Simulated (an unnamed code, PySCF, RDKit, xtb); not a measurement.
# Which structure has the formula CH4F2SiSn?, part 2 of 2

Given the formula CH4F2SiSn and nothing else, which arrangement of the atoms is the most stable in the gas at 298.15 K, and what are its properties?

xtb, the unnamed code and PySCF; isolated molecules.

## (10) The final energy

Single points at CCSD(T)/def2-SVP + MP2/def2-TZVPP - MP2/def2-SVP on the refined geometries decide the order.

c619a, CCSD(T)/def2-SVP:

File input.yaml:

```yaml
crystal:
  periodic: [false, false, false]
  atoms:
    - {symbol: C, position_ang: [0.311131, -0.039952, 1.239319]}
    - {symbol: F, position_ang: [2.902074, 0.961601, 1.642452]}
    - {symbol: F, position_ang: [2.658034, -1.283134, 0.331838]}
    - {symbol: Si, position_ang: [2.006250, 0.202856, 0.508339]}
    - {symbol: Sn, position_ang: [2.287687, 1.519971, -1.789901]}
    - {symbol: H, position_ang: [-0.169044, 0.929506, 1.443910]}
    - {symbol: H, position_ang: [0.380939, -0.599671, 2.185689]}
    - {symbol: H, position_ang: [-0.335102, -0.604142, 0.549146]}
    - {symbol: H, position_ang: [4.027223, 1.212498, -1.610474]}
basis:
  gaussian:
    orbitals: def2-SVP
correlation:
  method: ccsd_t
  frozen_orbitals: {Si: 5, H: 0, Sn: 4, C: 1, F: 1}
```

Run with:

```sh
dft run input.yaml --threads 2 --pin off --max-ram 4350MiB --events-out events.jsonl --progress --plain --runs-dir runs
```

Output, shortened:

```text
Warning: RAYON_NUM_THREADS=2 ignored (pool sized by the plan → 2); use --threads N
Functional definition: HF
  name "HF"
[...]
1115 factors; integrals over basis functions are off by at most 1.0e-3 eV
[...]
mean field -20168.63344958 eV, -741.1836084812 hartree, gradient 2.7e-6 eV, S^2 0.000000; 0 other end points of the search recorded, 0 dependent functions left out; unrestricted orbitals would lower it
12 core orbitals not correlated: weight in the atoms' cores, before any rotation towards them, 1.000 or more for the frozen orbitals, at most 0.000 for the correlated occupied ones
reference -20168.63344958 eV, -741.1836084812 hartree; 20, 20 occupied and 74, 74 virtual orbitals, 1115 factors
second order -18.89780253 eV of doubles, -0.00000000 eV of singles
cycle   1  -19.47740110 eV  change   -5.8e-1 eV  update   1.1e-1
[...]
cycle  10  -20.10580567 eV  change   -3.4e-5 eV  update   1.9e-5
perturbative correction -0.43878257 eV, -0.0161249619 hartree
Total energy: -20189.17803781 eV, -741.9386081733 hartree
```

It took 8.7 s on 2 threads of Intel Xeon 6975P-C (Granite Rapids), shared host.

## (11) c619a at MP2/def2-TZVPP

Changes to input.yaml since step 10:

```diff
@@ -14,5 +14,5 @@
   gaussian:
-    orbitals: def2-SVP
+    orbitals: def2-TZVPP
 correlation:
-  method: ccsd_t
+  method: mp2
   frozen_orbitals: {Si: 5, H: 0, Sn: 4, C: 1, F: 1}
```

Run with:

```sh
dft run input.yaml --threads 2 --pin off --max-ram 4350MiB --events-out events.jsonl --progress --plain --runs-dir runs
```

Output, shortened:

```text
Warning: RAYON_NUM_THREADS=2 ignored (pool sized by the plan → 2); use --threads N
Functional definition: HF
  name "HF"
[...]
1625 factors; integrals over basis functions are off by at most 1.0e-3 eV
[...]
mean field -20180.10550058 eV, -741.6051985794 hartree, gradient 1.4e-6 eV, S^2 0.000000; 0 other end points of the search recorded, 0 dependent functions left out; unrestricted orbitals would lower it
12 core orbitals not correlated: weight in the atoms' cores, before any rotation towards them, 1.000 or more for the frozen orbitals, at most 0.000 for the correlated occupied ones
reference -20180.10550058 eV, -741.6051985794 hartree; 20, 20 occupied and 209, 209 virtual orbitals, 1625 factors
second order -29.88482188 eV of doubles, -0.00000000 eV of singles
Total energy: -20209.99032245 eV, -742.7034455267 hartree
```

Run time: 5.1 s. Hardware: 2 threads of Intel Xeon 6975P-C (Granite Rapids), shared host; peak memory 0.64 GiB.

## (12) c739a at CCSD(T)/def2-SVP

File input.yaml:

```yaml
crystal:
  periodic: [false, false, false]
  atoms:
    - {symbol: C, position_ang: [0.955357, -0.388849, 1.027687]}
    - {symbol: F, position_ang: [1.786576, -0.773072, -1.740278]}
    - {symbol: F, position_ang: [1.709985, 1.574445, -0.685081]}
    - {symbol: Si, position_ang: [2.088274, -0.013716, -0.345074]}
    - {symbol: Sn, position_ang: [0.430073, 1.748154, 1.570231]}
    - {symbol: H, position_ang: [0.056286, -0.940084, 0.715760]}
    - {symbol: H, position_ang: [1.453012, -0.909698, 1.859888]}
    - {symbol: H, position_ang: [2.084935, 1.994781, 2.198239]}
    - {symbol: H, position_ang: [3.546184, -0.052397, -0.101205]}
basis:
  gaussian: {orbitals: def2-SVP}
correlation: {method: ccsd_t, frozen_orbitals: {Si: 5, H: 0, Sn: 4, C: 1, F: 1}}
```

Run with:

```sh
dft run input.yaml --threads 2 --pin off --max-ram 4350MiB --events-out events.jsonl --progress --plain --runs-dir runs
```

Output, shortened:

```text
Warning: RAYON_NUM_THREADS=2 ignored (pool sized by the plan → 2); use --threads N
Functional definition: HF
  name "HF"
[...]
1114 factors; integrals over basis functions are off by at most 1.0e-3 eV
[...]
mean field -20168.59431107 eV, -741.1821701678 hartree, gradient 6.0e-6 eV, S^2 0.000000; 0 other end points of the search recorded, 0 dependent functions left out
12 core orbitals not correlated: weight in the atoms' cores, before any rotation towards them, 1.000 or more for the frozen orbitals, at most 0.000 for the correlated occupied ones
reference -20168.59431107 eV, -741.1821701678 hartree; 20, 20 occupied and 74, 74 virtual orbitals, 1114 factors
second order -19.09703070 eV of doubles, -0.00000000 eV of singles
cycle   1  -19.57540882 eV  change   -4.8e-1 eV  update   1.1e-1
[...]
cycle   9  -20.20537409 eV  change   -2.2e-5 eV  update   4.8e-5
perturbative correction -0.46217666 eV, -0.0169846791 hartree
Total energy: -20189.26186183 eV, -741.9416886491 hartree
```

Wall time 8.1 s (2 threads of Intel Xeon 6975P-C (Granite Rapids), shared host).

For c619a, c214a the log finds that unrestricted Hartree-Fock orbitals lie lower, a sign to watch the closed-shell reference there.

## (13) Free energies and the winner

Energies in kcal/mol from c739a; G adds the thermal terms to the CCSD(T)/def2-SVP + MP2/def2-TZVPP - MP2/def2-SVP energy. The columns left of the relaxed level are at the tight-binding geometries.

```
label               SMILES     spin  GFN2-xTB  HF/STO-3G  r2SCAN-D4/def2-SVP  PBE0-D3(BJ)/def2-SVP  HF/def2-SVP  MP2/def2-SVP  CCSD(T)/def2-SVP + MP2/def2-TZVPP - MP2/def2-SVP    G  share at equilibrium     T1
c739a  F[SiH](F)[CH2][SnH]  singlet       0.0        0.0                 0.0                   0.0          0.0           0.0                                               0.0  0.0                84.4 %  0.012
c619a     C[Si](F)(F)[SnH]  singlet      -0.3      -10.5                -0.8                  -0.2         -0.9           3.7                                               1.3  1.0                15.6 %  0.012
c214a   [CH3][Sn][SiH](F)F  singlet       0.3       -5.6                 8.6                   7.4          7.9          10.0                                               7.0  7.7               < 0.1 %  0.012
```

Lowest found: c739a, `F[SiH](F)[CH2][SnH]`, a singlet of point group C1. Bond lengths: C1–Si4 1.819 Å, F2–Si4 1.617 Å, F3–Si4 1.668 Å, C1–Sn5 2.267 Å, C1–H6 1.100 Å, C1–H7 1.101 Å, Sn5–H8 1.787 Å, Si4–H9 1.479 Å. Some angles: C1–Si4–F2 116.0°, C1–Si4–F3 102.1°, F2–Si4–F3 103.2°, Si4–C1–Sn5 97.5°, C1–Si4–H9 119.0°, F2–Si4–H9 108.3°, F3–Si4–H9 106.4°, Si4–C1–H6 113.5°, Si4–C1–H7 112.7°, Sn5–C1–H6 110.5°.

```xyz
9

C     0.9554   -0.3888    1.0277
F     1.7866   -0.7731   -1.7403
F     1.7100    1.5744   -0.6851
Si    2.0883   -0.0137   -0.3451
Sn    0.4301    1.7482    1.5702
H     0.0563   -0.9401    0.7158
H     1.4530   -0.9097    1.8599
H     2.0849    1.9948    2.1982
H     3.5462   -0.0524   -0.1012
```

## (14) Density, orbitals and dipole (PBE0/def2-TZVPD)

Changes to input.yaml since step 12:

```diff
@@ -13,3 +13,4 @@
 basis:
-  gaussian: {orbitals: def2-SVP}
-correlation: {method: ccsd_t, frozen_orbitals: {Si: 5, H: 0, Sn: 4, C: 1, F: 1}}
+  gaussian: {orbitals: def2-TZVPD}
+hamiltonian: {xc: pbe0}
+output: {forces: true, orbitals: {seedname: orbitals}}
```

Run with:

```sh
dft run input.yaml --threads 2 --pin off --max-ram 4350MiB --events-out events.jsonl --progress --plain --runs-dir runs
```

Output, shortened:

```text
Warning: RAYON_NUM_THREADS=2 ignored (pool sized by the plan → 2); use --threads N
Functional definition: PBE0
  name "PBE0"
[...]
1556 factors; their error is unknown
[...]
mean field -20241.87458912 eV, -743.8751707148 hartree, gradient 2.5e-5 eV, S^2 0.000000; 0 other end points of the search recorded, 0 dependent functions left out
[...]
reference -20241.87463462 eV, -743.8751723869 hartree; 32, 32 occupied and 220, 220 virtual orbitals, 1556 factors
[...]
Atom 4 at     0.430073     1.748154     1.570231 Å, force     0.127758    -0.185601     0.038012 eV/Å
Atom 5 at     0.056286    -0.940084     0.715760 Å, force     0.243955     0.154754     0.098778 eV/Å
Atom 6 at     1.453012    -0.909698     1.859888 Å, force    -0.133022     0.153740    -0.225489 eV/Å
Atom 7 at     2.084935     1.994781     2.198239 Å, force    -0.081539     0.002039    -0.032503 eV/Å
Atom 8 at     3.546184    -0.052397    -0.101205 Å, force    -0.103986     0.014303    -0.026706 eV/Å
Dipole moment:    -0.112406    -0.109558     0.390624 e Å
```

Wall time 6.6 s (2 threads of Intel Xeon 6975P-C (Granite Rapids), shared host); peak memory 0.84 GiB.

## (15) Frequencies after a tight-binding relaxation (GFN2-xTB)

File start.xyz:

```xyz
9
c739a
C      0.955357    -0.388849     1.027687
F      1.786576    -0.773072    -1.740278
F      1.709985     1.574445    -0.685081
Si     2.088274    -0.013716    -0.345074
Sn     0.430073     1.748154     1.570231
H      0.056286    -0.940084     0.715760
H      1.453012    -0.909698     1.859888
H      2.084935     1.994781     2.198239
H      3.546184    -0.052397    -0.101205
```

Run with:

```sh
xtb start.xyz --gfn 2 --ohess tight
```

Output, shortened:

```text
[...]
         ::                     SUMMARY                     ::
         :::::::::::::::::::::::::::::::::::::::::::::::::::::
         :: total energy             -17.599853908563 Eh    ::
         :: gradient norm              0.000318310293 Eh/a0 ::
         :: HOMO-LUMO gap              2.852296714951 eV    ::
         ::.................................................::
         :: SCC energy               -17.684540201960 Eh    ::
         :: -> isotropic ES            0.044115784465 Eh    ::
         :: -> anisotropic ES          0.002076786900 Eh    ::
         :: -> anisotropic XC         -0.002157144476 Eh    ::
         :: -> dispersion             -0.006403437231 Eh    ::
         :: repulsion energy           0.084686293397 Eh    ::
         :: add. restraining           0.000000000000 Eh    ::
         :: total charge               0.000000000000 e     ::
         :::::::::::::::::::::::::::::::::::::::::::::::::::::
[...]
          | TOTAL ENERGY              -17.599853908563 Eh   |
          | TOTAL ENTHALPY            -17.547374801969 Eh   |
          | TOTAL FREE ENERGY         -17.591037298945 Eh   |
          | GRADIENT NORM               0.000318325978 Eh/α |
[...]
```

## (16) Electronic excitations (TD-B3LYP/def2-SVPD)

An in-house driver calls PySCF's response routines at TD-B3LYP/def2-SVPD; it has no typed input.

Output:

```text
coarse grid: 40112 points
cycle   1  E = -740.3554210624  dE = -1.934e+01  |g| = 3.074e+00  |ddm| = 1.150e+01
cycle   2  E = -667.7038402028  dE =  7.265e+01  |g| = 9.550e+00  |ddm| = 8.388e+01
cycle   3  E = -743.7532713775  dE = -7.605e+01  |g| = 8.927e-01  |ddm| = 8.362e+01
cycle   4  E = -743.7139343110  dE =  3.934e-02  |g| = 1.040e+00  |ddm| = 2.189e+00
cycle   5  E = -743.9215215360  dE = -2.076e-01  |g| = 1.834e-01  |ddm| = 8.478e-01
cycle   6  E = -743.9330898008  dE = -1.157e-02  |g| = 6.135e-02  |ddm| = 3.181e-01
cycle   7  E = -743.9339492618  dE = -8.595e-04  |g| = 4.295e-02  |ddm| = 1.670e-01
cycle   8  E = -743.9344823120  dE = -5.331e-04  |g| = 1.186e-02  |ddm| = 5.778e-02
cycle   9  E = -743.9345248133  dE = -4.250e-05  |g| = 1.628e-03  |ddm| = 1.628e-02
cycle  10  E = -743.9345256271  dE = -8.138e-07  |g| = 3.995e-04  |ddm| = 2.918e-03
final grid: 81880 points
cycle  11  E = -743.9345625992  dE = -1.430e-07  |g| = 4.800e-04  |ddm| = 3.589e-03
cycle  12  E = -743.9345625412  dE =  5.803e-08  |g| = 7.698e-04  |ddm| = 1.090e-03
cycle  13  E = -743.9345626424  dE = -1.012e-07  |g| = 5.540e-05  |ddm| = 6.080e-04
cycle  14  E = -743.9345626431  dE = -7.076e-10  |g| = 9.566e-06  |ddm| = 9.258e-05
converged SCF energy = -743.9345626431

Static polarisability (au): isotropic 82.210, principal 67.897 77.673 101.060

Singlet excitations
state   eV       nm        f      main configurations
  1   3.0987    400.1   0.01593   H->L 0.99
  2   4.1550    298.4   0.00189   H-1->L 0.99
  3   5.4871    226.0   0.22583   H->L+1 0.94
  4   5.6777    218.4   0.19409   H->L+2 0.94
  5   6.1160    202.7   0.00095   H-2->L 0.70, H->L+3 0.28
  6   6.1396    201.9   0.01057   H->L+3 0.66, H-2->L 0.28
  7   6.5991    187.9   0.06817   H-1->L+1 0.41, H->L+4 0.40, H->L+5 0.13
  8   6.7343    184.1   0.11655   H->L+4 0.55, H-1->L+1 0.35

Triplet excitations (Tamm-Dancoff, eV): 2.2251 3.8030 4.4952
```

The roots found:

```
excited state  energy (eV)  strength
            1        3.099    0.0159
            2        4.155    0.0019
            3        5.487    0.2258
            4        5.678    0.1941
            5        6.116    0.0009
            6        6.140    0.0106
            7        6.599    0.0682
            8        6.734    0.1166
```

## (17) The cation at the same geometry (PBE0/def2-TZVPD)

File input.yaml:

```yaml
basis:
  gaussian: {orbitals: def2-TZVPD}
crystal:
  periodic: [false, false, false]
  atoms:
    - symbol: C
      position_ang: [0.955357, -0.388849, 1.027687]
    - symbol: F
      position_ang: [1.786576, -0.773072, -1.740278]
    - symbol: F
      position_ang: [1.709985, 1.574445, -0.685081]
    - symbol: Si
      position_ang: [2.088274, -0.013716, -0.345074]
    - symbol: Sn
      position_ang: [0.430073, 1.748154, 1.570231]
    - symbol: H
      position_ang: [0.056286, -0.940084, 0.715760]
    - symbol: H
      position_ang: [1.453012, -0.909698, 1.859888]
    - symbol: H
      position_ang: [2.084935, 1.994781, 2.198239]
    - symbol: H
      position_ang: [3.546184, -0.052397, -0.101205]
magnetization: {spin_polarized: true, initial_magnetization: 1}
hamiltonian: {xc: {name: PBE0}}
total_charge: 1
```

Run with:

```sh
dft run input.yaml --threads 2 --pin off --max-ram 4350MiB --events-out events.jsonl --progress --plain --runs-dir runs
```

Output, shortened:

```text
Warning: RAYON_NUM_THREADS=2 ignored (pool sized by the plan → 2); use --threads N
Functional definition: PBE0
  name "PBE0"
[...]
1556 factors; their error is unknown
[...]
mean field -20233.27015513 eV, -743.5589635978 hartree, gradient 6.7e-5 eV, S^2 0.758476; 2 other end points of the search recorded, 0 dependent functions left out
reference -20233.27020087 eV, -743.5589652788 hartree; 32, 31 occupied and 220, 221 virtual orbitals, 1556 factors
Total energy: -20233.27020087 eV, -743.5589652788 hartree
```

Wall time 11 s (2 threads of Intel Xeon 6975P-C (Granite Rapids), shared host); peak memory 1 GiB.

Difference from the parent: 8.60 eV.

## (18) The anion at the same geometry (PBE0/def2-TZVPD)

File input.yaml:

```yaml
crystal:
  periodic: [false, false, false]
  atoms:
    - {symbol: C, position_ang: [0.955357, -0.388849, 1.027687]}
    - {symbol: F, position_ang: [1.786576, -0.773072, -1.740278]}
    - {symbol: F, position_ang: [1.709985, 1.574445, -0.685081]}
    - {symbol: Si, position_ang: [2.088274, -0.013716, -0.345074]}
    - {symbol: Sn, position_ang: [0.430073, 1.748154, 1.570231]}
    - {symbol: H, position_ang: [0.056286, -0.940084, 0.715760]}
    - {symbol: H, position_ang: [1.453012, -0.909698, 1.859888]}
    - {symbol: H, position_ang: [2.084935, 1.994781, 2.198239]}
    - {symbol: H, position_ang: [3.546184, -0.052397, -0.101205]}
basis:
  gaussian: {orbitals: def2-TZVPD}
total_charge: -1
magnetization: {spin_polarized: true, initial_magnetization: 1}
hamiltonian: {xc: {name: PBE0}}
scf: {lower_state_search: off}
```

Run with:

```sh
dft run input.yaml --threads 2 --pin off --max-ram 4350MiB --events-out events.jsonl --progress --plain --runs-dir runs
```

Output, shortened:

```text
Warning: RAYON_NUM_THREADS=2 ignored (pool sized by the plan → 2); use --threads N
Functional definition: PBE0
  name "PBE0"
[...]
1556 factors; their error is unknown
[...]
mean field -20242.58386309 eV, -743.9012360524 hartree, gradient 6.4e-6 eV, S^2 0.754323; 0 other end points of the search recorded, 0 dependent functions left out
reference -20242.58390909 eV, -743.9012377431 hartree; 33, 32 occupied and 219, 220 virtual orbitals, 1556 factors
Total energy: -20242.58390909 eV, -743.9012377431 hartree
Checks for a lower state left out: stability, starts, cluster_reference, orbital_swaps, neighbouring_geometries, increment
```

Run time: 6.6 s. Hardware: 2 threads of Intel Xeon 6975P-C (Granite Rapids), shared host; peak memory 0.91 GiB.

Parent less the species with the added electron: 0.71 eV.

## (19) The triplet at the same geometry (PBE0/def2-TZVPD)

Changes to input.yaml since step 18:

```diff
@@ -13,6 +13,8 @@
 basis:
-  gaussian: {orbitals: def2-TZVPD}
-total_charge: -1
-magnetization: {spin_polarized: true, initial_magnetization: 1}
-hamiltonian: {xc: {name: PBE0}}
-scf: {lower_state_search: off}
+  gaussian:
+    orbitals: def2-TZVPD
+magnetization:
+  spin_polarized: true
+  initial_magnetization: 2
+hamiltonian:
+  xc: {name: PBE0}
```

Run with:

```sh
dft run input.yaml --threads 2 --pin off --max-ram 4350MiB --events-out events.jsonl --progress --plain --runs-dir runs
```

Output, shortened:

```text
Warning: RAYON_NUM_THREADS=2 ignored (pool sized by the plan → 2); use --threads N
Functional definition: PBE0
  name "PBE0"
[...]
1556 factors; their error is unknown
[...]
mean field -20239.66344026 eV, -743.7939124930 hartree, gradient 8.2e-6 eV, S^2 2.003509; 0 other end points of the search recorded, 0 dependent functions left out
reference -20239.66348699 eV, -743.7939142102 hartree; 33, 31 occupied and 219, 221 virtual orbitals, 1556 factors
Total energy: -20239.66348699 eV, -743.7939142102 hartree
```

Wall time 8.7 s (2 threads of Intel Xeon 6975P-C (Granite Rapids), shared host); peak memory 1 GiB.

It lies 2.21 eV above the singlet.

## (20) Results

The summary covers parts 1 to 2.

| quantity | value |
| --- | --- |
| lowest structure found | F[SiH](F)[CH2][SnH], singlet, C1 |
| next finalist | C[Si](F)(F)[SnH], singlet, 1.0 kcal/mol higher in G |
| share at equilibrium, among the finalists | 84.4 % |
| funnel | 208 starts, 164 minima at GFN2-xTB, 19 screening runs, 4 rescued, 6 relaxed, 3 ranked |
| harmonic wavenumbers, lowest and highest (PBE0-D3(BJ)/def2-SVP) | 55 and 3190 cm⁻¹ |
| rotational constants, same geometry | 0.2053, 0.03328, 0.03058 cm⁻¹ |
| dipole moment (PBE0/def2-TZVPD) | 2.02 D |
| HOMO energy (PBE0/def2-TZVPD) | -6.65 eV |
| LUMO energy (PBE0/def2-TZVPD) | -2.34 eV |
| HOMO–LUMO gap (PBE0/def2-TZVPD) | 4.30 eV |
| lowest excitation (TD-B3LYP/def2-SVPD) | 3.10 eV (f = 0.016) |
| strongest of the states computed, same level | 5.49 eV (f = 0.226) |
| lowest triplet excitation, same level, Tamm-Dancoff | 2.23 eV |
| vertical ionisation energy | 8.60 eV |
| vertical electron affinity | 0.71 eV |
| vertical triplet less singlet | +2.21 eV |

**Reading.** The search ends on `F[SiH](F)[CH2][SnH]`. Its margin of 1.0 kcal/mol is inside the likely error of CCSD(T)/def2-SVP + MP2/def2-TZVPP - MP2/def2-SVP with harmonic terms (about 1.5 kcal/mol), so the order of the first two is not settled. MP2/def2-SVP already puts its bonding pattern lowest among the structures in one piece; GFN2-xTB favours the singlet [CH3][Sn][SiH](F)F (c719a, not a finalist); HF/STO-3G, r2SCAN-D4/def2-SVP, PBE0-D3(BJ)/def2-SVP and HF/def2-SVP favour the singlet C[Si](F)(F)[SnH]. Spin-orbit coupling, which matters for elements this heavy, is left out. One minimum inside the window was never screened. The search is not exhaustive (a finite list of starts, one conformer a finalist), so a lower isomer can't be ruled out. Patterns outside the rules of the enumeration were met only by chance. The lowest isomer need not be the one that is made and kept in a bottle, which depends on barriers.
